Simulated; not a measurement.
**CrAuS2 (R-3m): equation of state**

An exercise on one series of results from a longer session: the logs are not shown, and one member is left open.

Method: DFT PBE, scalar-relativistic, plane waves, PAW.

## The structure to begin with

It takes space group R-3m (No. 166, trigonal). The conventional cell has a = 3.547 Å, b = 3.547 Å, c = 21.384 Å, α = 90.00°, β = 90.00°, γ = 120.00°. Cr (site symmetry -3m) has 6 S at 2.40 Å as nearest neighbours. Around S (site symmetry 3m) lie 1 Au at 2.32 Å and 3 Cr at 2.40 Å. Au (site symmetry -3m) is surrounded by 2 S at 2.32 Å.

Coordinates:

```
Cr S Au
1.0
     0.00000    2.04798   14.25595
    -1.77360   -1.02399   14.25595
     1.77360   -1.02399   14.25595
Cr S Au
2 4 2
Direct
  0.25000 0.25000 0.25000
  0.75000 0.75000 0.75000
  0.44584 0.44584 0.44584
  0.05416 0.05416 0.05416
  0.94584 0.94584 0.94584
  0.55416 0.55416 0.55416
  0.00000 0.00000 0.00000
  0.50000 0.50000 0.50000
```

An earlier run at PBE left this cell at 19.418 Å³/atom and 0.01 GPa (8×8×8 mesh). The large moments point both ways and cancel.

Volume factors to run: 0.980, 1.020, 0.960, 1.040.

The first run:

File input.yaml:

```yaml
crystal:
  lattice:
    - [0.0, 2.0342353804, 14.1602672704]
    - [-1.7616995167, -1.0171176902, 14.1602672704]
    - [1.7616995167, -1.0171176902, 14.1602672704]
  atoms:
    - { symbol: Cr, position: [0.25, 0.25, 0.25], spin: 2.91 }
    - { symbol: S, position: [0.4458363942, 0.4458363942, 0.4458363942] }
    - { symbol: S, position: [0.0541636058, 0.0541636058, 0.0541636058] }
    - { symbol: Au, position: [8.0e-10, 8.0e-10, 8.0e-10] }
    - { symbol: Cr, position: [0.75, 0.75, 0.75], spin: -2.91 }
    - { symbol: S, position: [0.9458363958, 0.9458363958, 0.9458363958] }
    - { symbol: S, position: [0.5541636042, 0.5541636042, 0.5541636042] }
    - { symbol: Au, position: [0.4999999992, 0.4999999992, 0.4999999992] }
basis:
  ecutwfc: 420
  ecutrho_ratio: 4
kpoints:
  mp_grid: { grid: [8, 8, 8] }
hamiltonian:
  xc: pbe
scf:
  occupations: { method: gaussian, width: 0.05 }
output:
  forces: true
  stress: true
  eigenvalues: true
  populations: true
magnetization:
  spin_polarized: true
relax:
  f_tol: 0.01
  max_steps: 40
  cell: { stress_tol: 0.1, fix: [volume] }
```

The run is started by

```bash
> dft run input.yaml --threads 4 --pin off --max-ram 10240MiB --backend cpu --events-out ev --progress --plain --runs-dir out
```

Among the steps run: Scaling the volume by 0.980; Scaling the volume by 1.020; Scaling the volume by 0.960; Volume × 1.040.

One of the session's tables, all rows but one given; the rest of the session is left out.

It belongs to the step «The fit». 

```
volume (Å³/atom)  energy (meV/atom)  pressure (GPa)  gap (eV)  moment of atom 1 (μB)
          18.642               7.02            3.00      0.62                   2.58
          19.030                  ?               ?         ?                      ?
          19.418               0.00            0.01      0.79                   2.64
          19.807               1.59           -1.29      0.86                   2.67
          20.195               6.15           -2.46      0.91                   2.70
```

Q: Estimate the row for volume (Å³/atom) = 19.030 from the others.

Worked estimate for «energy (meV/atom)». A straight line through the neighbours (18.642, 7.02) and (19.418, 0.00) gives 7.02 + (0.00 − 7.02) × (19.030 − 18.642) / (19.418 − 18.642) = 3.51; a parabola fitted to 3 rows on both sides gives 1.81.

As computed: energy (meV/atom): 1.70; pressure (GPa): 1.43; gap (eV): 0.72; moment of atom 1 (μB): 2.61. In «energy (meV/atom)» the line misses by +1.81 and the parabola by +0.11.

To keep in mind: Warnings in the runs' records: anti translation declined, stability check not made.

Cost: 5 of the runs behind this (inputs of 8 atoms) needed 1.7 to 2.3 min of wall time each (median 2.2 min), on 4 threads of Arm Neoverse V1. The hosts were shared with other jobs. The program was a development build.
